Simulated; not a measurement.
# ISr: rigid scan of one bond length from a Python script

How does the energy of ISr change as one bond is stretched? A script is to give a rigid scan of one bond length; the system is ISr.

All numbers are computed with an electronic-structure code through its Python package. Level of theory: PBE/def2-SVP.

## (1) The system

Bond lengths: Sr1–I2 3.020 Å.

The script reads isr.xyz:

```xyz
2

Sr    0.00000    0.00000    0.00000
I     0.00000    0.00000    3.02000
```

## (2) The script

Input file isr_scan.py:

```python
# -*- coding: utf-8 -*-
import dft as az
import matplotlib.pyplot as plt
import numpy as np

isr = az.Crystal.molecule_from_extxyz('isr.xyz')

symbols = [site.symbol for site in isr.cartesian_sites]
start = np.array([site.position_ang for site in isr.cartesian_sites])
axis = (start[1] - start[0]) / np.linalg.norm(start[1] - start[0])
moving = [1]
lengths, energies = [2.57, 2.78, 3.02, 3.32, 3.78, 4.53, 5.44, 6.64], []
for length in lengths:
    xyz = start.copy()
    xyz[moving] += (length - np.linalg.norm(start[1] - start[0])) * axis
    point = az.Crystal.molecule()
    for symbol, place in zip(symbols, xyz):
        point = point.atom(symbol, place.tolist())
    calc = (
        point.calculation()
        .basis(gaussian='def2-SVP')
        .functional('pbe')
        .spin('collinear', total=1)
    )
    summary = calc.run(threads=1).report
    energies.append(summary['free_energy_ev'])
    print(f'r = {length:6.3f} A  E = {energies[-1]:.5f} eV  <S^2> = {abs(summary["mean_field"]["state"]["spin_squared"]):.3f}')

print('energy above the lowest point (eV):', [round(e - min(energies), 3) for e in energies])
plt.figure(figsize=(4.5, 3))
plt.plot(lengths, np.array(energies) - min(energies), 'o-')
plt.xlabel('bond length (A)')
plt.ylabel('E - E(min) (eV)')
plt.tight_layout()
plt.savefig('scan.png', dpi=100)
```

## (3) The input behind the calls

The package turns the script's settings into the engine's input (first run):

```yaml
crystal:
  periodic: [false, false, false]
  atoms:
    - { symbol: Sr, position_ang: [0.0, 0.0, 0.0] }
    - { symbol: I, position_ang: [0.0, 0.0, 2.57] }
basis:
  gaussian:
    orbitals: def2-SVP
hamiltonian:
  xc: pbe
magnetization:
  spin_polarized: true
  initial_magnetization: 1.0
```

## (4) Launch

Run with:

```
$ python isr_scan.py
```

Standard output:

```text
r =  2.570 A  E = -8936.69672 eV  <S^2> = 0.750
r =  2.780 A  E = -8937.35282 eV  <S^2> = 0.750
r =  3.020 A  E = -8937.51263 eV  <S^2> = 0.750
r =  3.320 A  E = -8937.30646 eV  <S^2> = 0.750
r =  3.780 A  E = -8936.72016 eV  <S^2> = 0.751
r =  4.530 A  E = -8935.84931 eV  <S^2> = 0.753
r =  5.440 A  E = -8935.27820 eV  <S^2> = 0.754
r =  6.640 A  E = -8934.99483 eV  <S^2> = 0.751
energy above the lowest point (eV): [0.816, 0.16, 0.0, 0.206, 0.792, 1.663, 2.234, 2.518]
```

Wall time 2.2 min (1 thread of AMD EPYC, shared host); peak memory 0.25 GiB.

## (5) Inputs of later runs

The engine's inputs for some of the other runs:

Run 3, against run 1:

```diff
@@ -5 +5 @@
-    - { symbol: I, position_ang: [0.0, 0.0, 2.57] }
+    - { symbol: I, position_ang: [0.0, 0.0, 3.02] }
```

Run 4, against run 1:

```diff
@@ -5 +5 @@
-    - { symbol: I, position_ang: [0.0, 0.0, 2.57] }
+    - { symbol: I, position_ang: [0.0, 0.0, 3.32] }
```

Run 6, against run 1:

```diff
@@ -5 +5 @@
-    - { symbol: I, position_ang: [0.0, 0.0, 2.57] }
+    - { symbol: I, position_ang: [0.0, 0.0, 4.53] }
```

## (6) The engine's runs

From the records of these 8 runs:

```
run  distance (Å)  energy from run 3 (eV)  <S²>  SCF cycles  CPU time (s)
  1          2.57                  0.8159  0.75          27           4.4
  2          2.78                  0.1598  0.75          29           4.8
  3          3.02                  0.0000  0.75          28           5.3
  4          3.32                  0.2062  0.75          40           7.4
  5          3.78                  0.7925  0.75         106            19
  6          4.53                  1.6633  0.75         139            23
  7          5.44                  2.2344  0.75         166            36
  8          6.64                  2.5178  0.75         137            27
```

## (7) Outcome

| quantity | value |
| --- | --- |
| runs compared | 8 |
| range of energy | 2.518 eV |
| lowest point, distance (Å) | 3.02 |

In words: The lowest point is at 3.020 Å. At the shortest distance (2.57 Å) the energy is 0.82 eV higher, at the longest (6.64 Å) 2.52 eV. What to keep in mind:
- The basis set is modest, and single-reference methods fail as a bond breaks.
- def2 sets replace the cores of elements past krypton by effective core potentials.
- The run takes the species as open-shell (spin multiplicity 2), which needn't be its ground state.
- Spin-orbit coupling of the heavy open-shell atom is left out.
- The spin state was assumed, and another may lie lower.
